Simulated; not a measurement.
**Pt18Se33 sheet: levels of theory**

The task, for Pt18Se33 sheet: compare levels of theory; the runs are relaxing the atoms and single point.

Computed with an electronic-structure code (DFT PBE+D3(BJ), scalar-relativistic, plane waves, PAW, and further levels as typed in the inputs, unless a step's input says otherwise).

## Step 1: The structure to begin with

The structure is monoclinic, space group Cm (No. 8). Conventional cell: a = 19.366 Å, b = 3.727 Å, c = 25.700 Å, α = 90.00°, β = 90.00°, γ = 90.00°. Se (site symmetry m) is surrounded by 3 Pt at 2.52 Å. Around Pt (site symmetry m) lie 6 Se at 2.52 Å. Pt (site symmetry m) has 4 Se at 2.52 Å in its first shell of neighbours. Only part of the 17 independent sites is listed.

Coordinates:

```cif
data_structure
_symmetry_space_group_name_H-M 'Cm'
_symmetry_Int_Tables_number 8
_cell_length_a 19.3661
_cell_length_b 3.7270
_cell_length_c 25.7000
_cell_angle_alpha 90.000
_cell_angle_beta 90.000
_cell_angle_gamma 90.000
_cell_volume 1854.96
loop_
_atom_site_label
_atom_site_type_symbol
_atom_site_symmetry_multiplicity
_atom_site_Wyckoff_symbol
_atom_site_fract_x
_atom_site_fract_y
_atom_site_fract_z
_atom_site_occupancy
Se1 Se 2 a 0.44444 0.00000 0.64981 1
Pt1 Pt 2 a 0.00000 0.00000 0.59883 1
Se2 Se 2 a 0.05556 0.50000 0.54786 1
Se3 Se 2 a 0.44444 0.00000 0.45214 1
Pt2 Pt 2 a 0.00000 0.00000 0.40117 1
Se4 Se 2 a 0.11111 0.00000 0.64981 1
Pt3 Pt 2 a 0.16667 0.50000 0.59883 1
Se5 Se 2 a 0.22222 0.00000 0.54786 1
Se6 Se 2 a 0.11111 0.00000 0.45214 1
Pt4 Pt 2 a 0.16667 0.50000 0.40117 1
Se7 Se 2 a 0.22222 0.00000 0.35019 1
Se8 Se 2 a 0.27778 0.50000 0.64981 1
Pt5 Pt 2 a 0.33333 0.00000 0.59883 1
Se9 Se 2 a 0.38889 0.50000 0.54786 1
Se10 Se 2 a 0.27778 0.50000 0.45214 1
Pt6 Pt 2 a 0.33333 0.00000 0.40117 1
Se11 Se 2 a 0.38889 0.50000 0.35019 1
```

## Step 2: Relaxing the atoms: Pt18Se33 sheet, no spin

Contents of input.yaml:

```yaml
crystal:
  lattice:
    - [11.181, 0.0, 0.0]
    - [-5.5905, 9.6830300397, 0.0]
    - [0.0, 0.0, 25.7]
  atoms:
    - { symbol: Se, position: [0.2222222222, 0.1111111111, 0.3501945525] }
    - { symbol: Pt, position: [0.0, 0.0, 0.4011673152] }
    - { symbol: Se, position: [0.1111111111, 0.2222222222, 0.4521400778] }
    - { symbol: Se, position: [0.2222222222, 0.1111111111, 0.5478599222] }
    - { symbol: Pt, position: [0.0, 0.0, 0.5988326848] }
    - { symbol: Se, position: [0.2222222222, 0.4444444444, 0.3501945525] }
    - { symbol: Pt, position: [0.0, 0.3333333333, 0.4011673152] }
    - { symbol: Se, position: [0.1111111111, 0.5555555556, 0.4521400778] }
    - { symbol: Se, position: [0.2222222222, 0.4444444444, 0.5478599222] }
    - { symbol: Pt, position: [0.0, 0.3333333333, 0.5988326848] }
    - { symbol: Se, position: [0.1111111111, 0.5555555556, 0.6498054475] }
    - { symbol: Se, position: [0.2222222222, 0.7777777778, 0.3501945525] }
    - { symbol: Pt, position: [0.0, 0.6666666667, 0.4011673152] }
    - { symbol: Se, position: [0.1111111111, 0.8888888889, 0.4521400778] }
    - { symbol: Se, position: [0.2222222222, 0.7777777778, 0.5478599222] }
    - { symbol: Pt, position: [0.0, 0.6666666667, 0.5988326848] }
    - { symbol: Se, position: [0.1111111111, 0.8888888889, 0.6498054475] }
    - { symbol: Se, position: [0.5555555556, 0.1111111111, 0.3501945525] }
    - { symbol: Pt, position: [0.3333333333, 0.0, 0.4011673152] }
    - { symbol: Se, position: [0.4444444444, 0.2222222222, 0.4521400778] }
    - { symbol: Se, position: [0.5555555556, 0.1111111111, 0.5478599222] }
    - { symbol: Pt, position: [0.3333333333, 0.0, 0.5988326848] }
    - { symbol: Se, position: [0.4444444444, 0.2222222222, 0.6498054475] }
    - { symbol: Se, position: [0.5555555556, 0.4444444444, 0.3501945525] }
    - { symbol: Pt, position: [0.3333333333, 0.3333333333, 0.4011673152] }
    - { symbol: Se, position: [0.4444444444, 0.5555555556, 0.4521400778] }
    - { symbol: Se, position: [0.5555555556, 0.4444444444, 0.5478599222] }
    - { symbol: Pt, position: [0.3333333333, 0.3333333333, 0.5988326848] }
    - { symbol: Se, position: [0.5555555556, 0.7777777778, 0.3501945525] }
    - { symbol: Pt, position: [0.3333333333, 0.6666666667, 0.4011673152] }
    - { symbol: Se, position: [0.4444444444, 0.8888888889, 0.4521400778] }
    - { symbol: Se, position: [0.5555555556, 0.7777777778, 0.5478599222] }
    - { symbol: Pt, position: [0.3333333333, 0.6666666667, 0.5988326848] }
    - { symbol: Se, position: [0.4444444444, 0.8888888889, 0.6498054475] }
    - { symbol: Se, position: [0.8888888889, 0.1111111111, 0.3501945525] }
    - { symbol: Pt, position: [0.6666666667, 0.0, 0.4011673152] }
    - { symbol: Se, position: [0.7777777778, 0.2222222222, 0.4521400778] }
    - { symbol: Se, position: [0.8888888889, 0.1111111111, 0.5478599222] }
    - { symbol: Pt, position: [0.6666666667, 0.0, 0.5988326848] }
    - { symbol: Se, position: [0.7777777778, 0.2222222222, 0.6498054475] }
    - { symbol: Se, position: [0.8888888889, 0.4444444444, 0.3501945525] }
    - { symbol: Pt, position: [0.6666666667, 0.3333333333, 0.4011673152] }
    - { symbol: Se, position: [0.7777777778, 0.5555555556, 0.4521400778] }
    - { symbol: Se, position: [0.8888888889, 0.4444444444, 0.5478599222] }
    - { symbol: Pt, position: [0.6666666667, 0.3333333333, 0.5988326848] }
    - { symbol: Se, position: [0.7777777778, 0.5555555556, 0.6498054475] }
    - { symbol: Se, position: [0.8888888889, 0.7777777778, 0.3501945525] }
    - { symbol: Pt, position: [0.6666666667, 0.6666666667, 0.4011673152] }
    - { symbol: Se, position: [0.7777777778, 0.8888888889, 0.4521400778] }
    - { symbol: Se, position: [0.8888888889, 0.7777777778, 0.5478599222] }
    - { symbol: Pt, position: [0.6666666667, 0.6666666667, 0.5988326848] }
  periodic: [true, true, false]
scf:
  occupations: { method: gaussian, width: 0.02 }
  n_extra_bands: 20
output:
  forces: true
  stress: false
  write_density: true
  write_potential: true
  elf: true
  volumetric_format: npy
kpoints:
  mp_grid: { grid: [4, 4, 1] }
hamiltonian:
  xc: pbe
  dispersion: d3bj
relax:
  f_tol: 0.02
  max_steps: 100
```

On the command line:

```
$ dft run input.yaml --threads 16 --pin off --max-ram 57344MiB --backend cpu --events-out ev --progress --plain --runs-dir out
```

Output:

```text
[... 131 lines left out ...]
    - [-5.5905, 9.683030039706905, 0.0]
    - [0.0, 0.0, 39.200000003]
  atoms:
    - { symbol: Se, position: [0.22248441585947515, 0.1108489174738583, 0.23135372486683373] }
    - { symbol: Pt, position: [-0.00014887613259708337, 0.00014887613259708345, 0.2650376551507256] }
    - { symbol: Se, position: [0.11136993703512026, 0.2219633962982131, 0.2978688410121027] }
    - { symbol: Se, position: [0.21980093560396025, 0.11353239772937315, 0.35889041115920556] }
    - { symbol: Pt, position: [8.594572541122755e-5, -8.594572541122769e-5, 0.3885059353662631] }
    - { symbol: Se, position: [0.2218272267423106, 0.44483943992435604, 0.23126742275319292] }
    - { symbol: Pt, position: [-0.00010618006852111672, 0.33343951340185446, 0.26517354741557686] }
    - { symbol: Se, position: [0.11104754014437859, 0.5556191265222883, 0.29814436152168533] }
    - { symbol: Se, position: [0.22338716484749346, 0.4432795018191732, 0.3583444719339644] }
    - { symbol: Pt, position: [0.0020374157532586368, 0.3312959175800747, 0.38989471472119724] }
    - { symbol: Se, position: [0.11385656351106069, 0.5528101031556061, 0.42361207981007487] }
    - { symbol: Se, position: [0.22207268127407578, 0.7779273187259242, 0.23149230808127522] }
    - { symbol: Pt, position: [0.00039634731216442454, 0.6662703193545022, 0.2652022119863904] }
    - { symbol: Se, position: [0.11146235539558436, 0.8885376446044156, 0.29861660382379385] }
    - { symbol: Se, position: [0.22062623984108243, 0.7793737601589176, 0.35701351160713674] }
    - { symbol: Pt, position: [-7.149341943657461e-5, 0.6667381600861033, 0.3901597675758371] }
    - { symbol: Se, position: [0.10876066947517904, 0.8912393305248207, 0.423912226695012] }
    - { symbol: Se, position: [0.5554060146074092, 0.11126065205925764, 0.23149230808127522] }
    - { symbol: Pt, position: [0.3337296806454979, -0.0003963473121645001, 0.2652022119863904] }
    - { symbol: Se, position: [0.4447956887289177, 0.22187097793774896, 0.29861660382379385] }
    - { symbol: Se, position: [0.5539595731744157, 0.11270709349225101, 0.35701351160713674] }
    - { symbol: Pt, position: [0.33326183991389674, 7.149341943657804e-5, 0.3901597675758371] }
    - { symbol: Se, position: [0.4420940028085125, 0.22457266385815422, 0.423912226695012] }
    - { symbol: Se, position: [0.5558177491928085, 0.4441822508071917, 0.23135372486683373] }
    - { symbol: Pt, position: [0.3331844572007363, 0.3334822094659305, 0.2650376551507256] }
    - { symbol: Se, position: [0.4447032703684537, 0.5552967296315465, 0.2978688410121027] }
    - { symbol: Se, position: [0.5531342689372937, 0.4468657310627065, 0.35889041115920556] }
    - { symbol: Pt, position: [0.33341927905874463, 0.33324738760792216, 0.3885059353662631] }
    - { symbol: Se, position: [0.555160560075644, 0.7781727732576894, 0.23126742275319292] }
    - { symbol: Pt, position: [0.33322715326481234, 0.6667728467351878, 0.26517354741557686] }
    - { symbol: Se, position: [0.44438087347771194, 0.8889524598556214, 0.29814436152168533] }
    - { symbol: Se, position: [0.5567204981808269, 0.7766128351525066, 0.3583444719339644] }
    - { symbol: Pt, position: [0.335370749086592, 0.664629250913408, 0.38989471472119724] }
    - { symbol: Se, position: [0.4471898968443941, 0.8861434364889393, 0.42361207981007487] }
    - { symbol: Se, position: [0.8884938934089773, 0.11150610659102281, 0.23126742275319292] }
    - { symbol: Pt, position: [0.6665604865981457, 0.00010618006852108153, 0.2651735474155768] }
    - { symbol: Se, position: [0.7777142068110451, 0.22228579318895483, 0.29814436152168533] }
    - { symbol: Se, position: [0.8900538315141602, 0.10994616848583989, 0.3583444719339644] }
    - { symbol: Pt, position: [0.6687040824199254, -0.002037415753258651, 0.38989471472119724] }
    - { symbol: Se, position: [0.7805232301777273, 0.21947676982227268, 0.42361207981007487] }
    - { symbol: Se, position: [0.8887393479407426, 0.4445939853925908, 0.23149230808127522] }
    - { symbol: Pt, position: [0.6670630139788312, 0.3329369860211689, 0.2652022119863904] }
    - { symbol: Se, position: [0.778129022062251, 0.5552043112710823, 0.29861660382379385] }
    - { symbol: Se, position: [0.8872929065077491, 0.4460404268255842, 0.35701351160713674] }
    - { symbol: Pt, position: [0.6665951732472302, 0.33340482675276994, 0.3901597675758371] }
    - { symbol: Se, position: [0.7754273361418458, 0.5579059971914875, 0.423912226695012] }
    - { symbol: Se, position: [0.8891510825261418, 0.777515584140525, 0.23135372486683373] }
    - { symbol: Pt, position: [0.6665177905340698, 0.6668155427992639, 0.2650376551507256] }
    - { symbol: Se, position: [0.778036603701787, 0.8886300629648801, 0.2978688410121027] }
    - { symbol: Se, position: [0.8864676022706268, 0.7801990643960398, 0.35889041115920556] }
    - { symbol: Pt, position: [0.666752612392078, 0.6665807209412554, 0.3885059353662631] }
```

Run time: 14 min. Hardware: 16 threads of Intel Xeon Platinum 8488C (Sapphire Rapids), shared host; peak memory 45 GiB.

Relaxation path:

| step | energy from step 1 (eV/cell) | largest force component (eV/Å) |
| --- | --- | --- |
| 1 | 0.0000 | 1.1750 |
| 2 | -0.4776 | 0.4585 |
| 3 | -0.5441 | 0.0742 |
| 4 | -0.5506 | 0.0314 |
| 5 | -0.5497 | 0.0466 |
| 6 | -0.5520 | 0.0043 |

Step 1 is the start. Step 5 was tried and not accepted.

Density in a lattice plane of the grid's cell (edges 11.18 and 11.18 Å, at 0.231 of the third edge), which holds Se.

Ten even steps from ' ' (0.03 e/Å³) to '@' (31.82 e/Å³):
```
                                                
                                                
                                                
          ==++            ==++            ==++  
        ..**..          ..**..          ..**..  
                                                
                                                
                                                
                                                
            ..              ..              ..  
          @@++            %%**            @@**  
        ..::            ..::            ..::    
                                                
                                                
                                                
                                                
          ..--            ..--            ..--  
        ..@@--          ..@@--          ..@@--  
                                                
                                                
```
Columns run along the first of these edges and rows up along the second, over one cell in 24 and 20 even steps from the bottom left corner. Atoms in the plane (fractional): Se at (0.22, 0.11), Se at (0.22, 0.44), Se at (0.22, 0.78), Se at (0.56, 0.11), Se at (0.56, 0.44), Se at (0.56, 0.78), Se at (0.89, 0.11), Se at (0.89, 0.44), Se at (0.89, 0.78).

ELF in the same plane.

Ten even steps from '0' (0.02) to '9' (0.78):
```
221111232211112322111123
620003776200047862000377
830169997201699972016999
721694397116944972169439
424983894249838942498389
235999943259998433599994
323565323235653232356532
310001343100013431000134
720016997200169972001699
820289898202898982028989
712882397128923972289249
325986983259869832598698
335898733258997333589973
222332222223422222233222
410001454100014541000145
720048997200489972004899
820487598204975972049759
623982596139825962398259
225998973259989732599896
324787423247874232478742
```
Columns run along the first of these edges and rows up along the second, over one cell in 24 and 20 even steps from the bottom left corner. Atoms in the plane (fractional): Se at (0.22, 0.11), Se at (0.22, 0.44), Se at (0.22, 0.78), Se at (0.56, 0.11), Se at (0.56, 0.44), Se at (0.56, 0.78), Se at (0.89, 0.11), Se at (0.89, 0.44), Se at (0.89, 0.78).

Both are smooth fields of the valence electrons: close to the nuclei they are not physical.

The highest ELF values outside the cores: 0.90 beside Se, off the lines to its neighbours, 0.9 Å from Se; 0.80 in the shell around Se, 0.7 Å from Se; 0.80 on the Se–Pt line, 0.9 Å from Se.

## Step 3: Single point: PBE, mesh 6×6×1

It takes the final geometry of step 2.

Contents of input.yaml:

```yaml
crystal:
  lattice:
    - [11.181, 0.0, 0.0]
    - [-5.5905, 9.6830300397, 0.0]
    - [0.0, 0.0, 39.200000003]
  atoms:
    - { symbol: Se, position: [0.2224844159, 0.1108489175, 0.2313537249] }
    - { symbol: Pt, position: [-0.0001488761, 0.0001488761, 0.2650376552] }
    - { symbol: Se, position: [0.111369937, 0.2219633963, 0.297868841] }
    - { symbol: Se, position: [0.2198009356, 0.1135323977, 0.3588904112] }
    - { symbol: Pt, position: [8.59457e-05, -8.59457e-05, 0.3885059354] }
    - { symbol: Se, position: [0.2218272267, 0.4448394399, 0.2312674228] }
    - { symbol: Pt, position: [-0.0001061801, 0.3334395134, 0.2651735474] }
    - { symbol: Se, position: [0.1110475401, 0.5556191265, 0.2981443615] }
    - { symbol: Se, position: [0.2233871648, 0.4432795018, 0.3583444719] }
    - { symbol: Pt, position: [0.0020374158, 0.3312959176, 0.3898947147] }
    - { symbol: Se, position: [0.1138565635, 0.5528101032, 0.4236120798] }
    - { symbol: Se, position: [0.2220726813, 0.7779273187, 0.2314923081] }
    - { symbol: Pt, position: [0.0003963473, 0.6662703194, 0.265202212] }
    - { symbol: Se, position: [0.1114623554, 0.8885376446, 0.2986166038] }
    - { symbol: Se, position: [0.2206262398, 0.7793737602, 0.3570135116] }
    - { symbol: Pt, position: [-7.14934e-05, 0.6667381601, 0.3901597676] }
    - { symbol: Se, position: [0.1087606695, 0.8912393305, 0.4239122267] }
    - { symbol: Se, position: [0.5554060146, 0.1112606521, 0.2314923081] }
    - { symbol: Pt, position: [0.3337296806, -0.0003963473, 0.265202212] }
    - { symbol: Se, position: [0.4447956887, 0.2218709779, 0.2986166038] }
    - { symbol: Se, position: [0.5539595732, 0.1127070935, 0.3570135116] }
    - { symbol: Pt, position: [0.3332618399, 7.14934e-05, 0.3901597676] }
    - { symbol: Se, position: [0.4420940028, 0.2245726639, 0.4239122267] }
    - { symbol: Se, position: [0.5558177492, 0.4441822508, 0.2313537249] }
    - { symbol: Pt, position: [0.3331844572, 0.3334822095, 0.2650376552] }
    - { symbol: Se, position: [0.4447032704, 0.5552967296, 0.297868841] }
    - { symbol: Se, position: [0.5531342689, 0.4468657311, 0.3588904112] }
    - { symbol: Pt, position: [0.3334192791, 0.3332473876, 0.3885059354] }
    - { symbol: Se, position: [0.5551605601, 0.7781727733, 0.2312674228] }
    - { symbol: Pt, position: [0.3332271533, 0.6667728467, 0.2651735474] }
    - { symbol: Se, position: [0.4443808735, 0.8889524599, 0.2981443615] }
    - { symbol: Se, position: [0.5567204982, 0.7766128352, 0.3583444719] }
    - { symbol: Pt, position: [0.3353707491, 0.6646292509, 0.3898947147] }
    - { symbol: Se, position: [0.4471898968, 0.8861434365, 0.4236120798] }
    - { symbol: Se, position: [0.8884938934, 0.1115061066, 0.2312674228] }
    - { symbol: Pt, position: [0.6665604866, 0.0001061801, 0.2651735474] }
    - { symbol: Se, position: [0.7777142068, 0.2222857932, 0.2981443615] }
    - { symbol: Se, position: [0.8900538315, 0.1099461685, 0.3583444719] }
    - { symbol: Pt, position: [0.6687040824, -0.0020374158, 0.3898947147] }
    - { symbol: Se, position: [0.7805232302, 0.2194767698, 0.4236120798] }
    - { symbol: Se, position: [0.8887393479, 0.4445939854, 0.2314923081] }
    - { symbol: Pt, position: [0.667063014, 0.332936986, 0.265202212] }
    - { symbol: Se, position: [0.7781290221, 0.5552043113, 0.2986166038] }
    - { symbol: Se, position: [0.8872929065, 0.4460404268, 0.3570135116] }
    - { symbol: Pt, position: [0.6665951732, 0.3334048268, 0.3901597676] }
    - { symbol: Se, position: [0.7754273361, 0.5579059972, 0.4239122267] }
    - { symbol: Se, position: [0.8891510825, 0.7775155841, 0.2313537249] }
    - { symbol: Pt, position: [0.6665177905, 0.6668155428, 0.2650376552] }
    - { symbol: Se, position: [0.7780366037, 0.888630063, 0.297868841] }
    - { symbol: Se, position: [0.8864676023, 0.7801990644, 0.3588904112] }
    - { symbol: Pt, position: [0.6667526124, 0.6665807209, 0.3885059354] }
  periodic: [true, true, false]
scf:
  occupations: { method: gaussian, width: 0.01 }
  n_extra_bands: 20
output:
  eigenvalues: true
kpoints:
  mp_grid: { grid: [6, 6, 1] }
hamiltonian:
  xc: pbe
```

On the command line:

```
$ dft run input.yaml --threads 16 --pin off --max-ram 57344MiB --backend cpu --events-out ev --progress --plain --runs-dir out
```

Output, shortened:

```text
Warning: RAYON_NUM_THREADS=16 ignored (pool sized by the plan → 16); use --threads N
scf.n_extra_bands = 20 over 426 filled bands (N_el = 852.0): the run solves 446 bands
[...]
Pseudopotentials: kind: paw
Pseudopotential: Se, paw, valence charge 16, recommended cutoff 420 eV (normal), Se.paw
Pseudopotential: Pt, paw, valence charge 18, recommended cutoff 420 eV (normal), Pt.paw
Functional definition: PBE
[...]
Crystal: 51 atoms, lattice volume = 4244.026 Å³
Basis set: ecut = 420 eV, 83033 PW (Γ)
Bands: 446, of which v1, the nominal top of the filled ones, is band 426 counted from 1 (425 counted from 0)
Symmetry: 6 space group operations
Space group: Cm (ITA 8), of the structure as read, at distance tolerance 1.6e-4 Å
k-points: 13 of 36 (time reversal used)
[...]
SCF iter   1: F=—  HF=-405909.061359 eV  |F-HF|=—  |Δ(HF+E_count)|=         —  Δρ=2.52e-3  dr2=1.20e0  ethr=1.77e-3  ⟨swp⟩=10.2  Hψ=29634  notcnv=0  defer=12
[...]
SCF iter  14: F=-405908.834820 eV  HF=-405908.834820 eV  |F-HF|=7.05e-8  |Δ(HF+E_count)|=   1.54e-7  Δρ=6.31e-7  dr2=9.98e-8  ethr=1.17e-11  ⟨swp⟩=11.5  Hψ=18870  notcnv=0
[...]
SCF converged after 14 iterations
Free energy (F): -405908.834820 eV
[...]
E sigma→0 (E₀):  -405908.833991 eV
Entropy (-TS):   -0.001658 eV (-0.033 meV/atom)
Fermi energy:    -4.808091 eV
[...]
--- Band table (eV; the first three rows and the last of 13) ---
[...]
```

Wall time 4.8 min (16 threads of Intel Xeon Platinum 8488C (Sapphire Rapids), shared host); peak memory 43 GiB.

## Step 4: Single point: LDA

It takes the final geometry of step 2.

Changes to input.yaml since step 3:

```diff
@@ -66,2 +66,2 @@
 hamiltonian:
-  xc: pbe
+  xc: lda
```

On the command line:

```
$ dft run input.yaml --threads 16 --pin off --max-ram 57344MiB --backend cpu --events-out ev --progress --plain --runs-dir out
```

Output, shortened:

```text
Warning: RAYON_NUM_THREADS=16 ignored (pool sized by the plan → 16); use --threads N
scf.n_extra_bands = 20 over 426 filled bands (N_el = 852.0): the run solves 446 bands
[...]
[... 3 set-up lines as earlier in the session ...]
Functional definition: SPW92
[...]
Crystal: 51 atoms, lattice volume = 4244.026 Å³
Basis set: ecut = 420 eV, 83033 PW (Γ)
Bands: 446, of which v1, the nominal top of the filled ones, is band 426 counted from 1 (425 counted from 0)
[... 2 set-up lines as earlier in the session ...]
k-points: 13 of 36 (time reversal used)
[...]
SCF iter   1: F=—  HF=-398070.793333 eV  |F-HF|=—  |Δ(HF+E_count)|=         —  Δρ=3.49e-3  dr2=1.66e0  ethr=1.77e-3  ⟨swp⟩=10.2  Hψ=30524  notcnv=0  defer=6
[...]
SCF iter  12: F=-398070.504914 eV  HF=-398070.504914 eV  |F-HF|=7.61e-8  |Δ(HF+E_count)|=   5.65e-7  Δρ=9.80e-7  dr2=9.19e-8  ethr=1.17e-11  ⟨swp⟩=11.2  Hψ=25378  notcnv=0
[...]
SCF converged after 12 iterations
Free energy (F): -398070.504914 eV
[...]
E sigma→0 (E₀):  -398070.504562 eV
Entropy (-TS):   -0.000704 eV (-0.014 meV/atom)
Fermi energy:    -5.082798 eV
[...]
--- Band table (eV; the first three rows and the last of 13) ---
[...]
```

It took 5.5 min on 16 threads of Intel Xeon Platinum 8488C (Sapphire Rapids), shared host; peak memory 43 GiB.

(Part 1 of 2 ends here.)
